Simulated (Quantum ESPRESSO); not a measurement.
# TiSe under changes of volume

One of the cells (17.058 Å³/atom); the others are scaled copies at fixed shape and fractional positions:

```
Se Ti
1.0
     3.55900    0.00000    0.00000
    -1.77950    3.08218    0.00000
     0.00000    0.00000    6.22000
Se Ti
2 2
Direct
  0.66667 0.33333 0.75000
  0.33333 0.66667 0.25000
  0.00000 0.00000 0.50000
  0.00000 0.00000 0.00000
```

```yaml
Program: Quantum ESPRESSO 7.5
Functional: PBEsol
Potentials_or_basis: GBRV 1.5 PBEsol
Cutoff: 612 eV
Density_cutoff: 4898 eV
k_mesh: 9 × 9 × 5
Occupations: fermi-dirac, width 0.05 eV
Spin: no spin polarisation
```

```tsv
volume (Å³/atom)	energy over the lowest point (meV/atom)	pressure (GPa)
16.034	?	?
16.375	8.03	4.7
16.716	1.14	1.9
17.058	0.00	-0.7
17.399	4.01	-2.9
17.740	12.64	-5.0
18.081	25.40	-6.8
```

What does the run at 16.034 Å³/atom give?

Energy over the lowest point 21.35 meV/atom; pressure 7.9 GPa.

Worked out: A Birch-Murnaghan fit of order 3 (a polynomial in V^(-2/3)) to the other rows has its minimum at 16.96 Å³/atom with B0 = V·E''(V) = 124 GPa and B' = 4.4 at fixed shape and positions, which overstates the stiffness. It gives 21.33 meV/atom at 16.034 Å³/atom, against the run's 21.35, and -dE/dV = 7.9 GPa, against 7.9.

Energies are extrapolated to zero smearing.

Timing: 7 timed runs behind this (PBEsol single point; inputs of 4 atoms) took 25 to 30 s of wall time each (median 28 s), on 2 MPI ranks of Arm Neoverse V2. Launch command: `OMP_NUM_THREADS=1 mpirun -n 2 pw.x -nk 2 -in pw.in > pw.out`. The hosts were shared with other jobs.
